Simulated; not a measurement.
Crystal: PtSe.

```
CELL_PARAMETERS angstrom
0.00000 3.03745 3.03745
3.03745 0.00000 3.03745
3.03745 3.03745 0.00000
ATOMIC_POSITIONS crystal
Pt 0.00000 0.00000 0.00000
Se 0.25000 0.25000 0.25000
```

The cell comes from a database or a generator and needn't be the stable form of this composition.

| Item | Value |
| --- | --- |
| Program | unnamed code |
| Task | relaxation of cell and atoms |
| Functional | HSE03 |
| Potentials or basis | built-in PAW |
| Cutoff | 420 eV (not typed: the program's choice for these potentials) |
| k mesh | 4 × 4 × 4 |
| Occupations | fermi-dirac, width 0.05 eV |
| Spin | no spin polarisation |

At the start: volume 28.02 Å³/atom.

Where does the relaxation end?

It ends after 6 steps and the volume is 22.33 Å³/atom (-20.3 %); space group F-43m (No. 216, to 0.05 Å).

The path:
```csv
step,energy change (eV),largest force (eV/Å),volume (Å³)
1,0.0000,0.0000,56.05
2,-0.5233,0.0000,48.24
3,-0.5414,0.0000,41.89
4,-0.6086,0.0000,44.82
5,-0.6089,0.0000,44.66
6,-0.6066,0.0000,44.66
```

Final structure:
```yaml
crystal:
  lattice:
    - [0.00000, 2.81596, 2.81596]
    - [2.81596, 0.00000, 2.81596]
    - [2.81596, 2.81596, 0.00000]
  atoms:
    - { symbol: Pt, position: [0.00000, 0.00000, 0.00000] }
    - { symbol: Se, position: [0.25000, 0.25000, 0.25000] }
```

Caveat: the k mesh is coarse (spacing up to 0.45 Å⁻¹), so the values aren't converged, least of all with exact exchange; the volume moved by over 15 %; the plane-wave basis is chosen anew once the cell has moved, so the energies of steps on either side of that aren't comparable; the PAW data sets come from PBE, with cores solved anew for the run's functional, which leaves a small shift of forces and pressure.

The HSE03 cell relaxation behind this (2 atoms in its input) took 37 s of wall time on one NVIDIA H100 GPU, with 2 threads of AMD EPYC 7R13 (Zen 3). The host was shared with other jobs. The program was a development build.
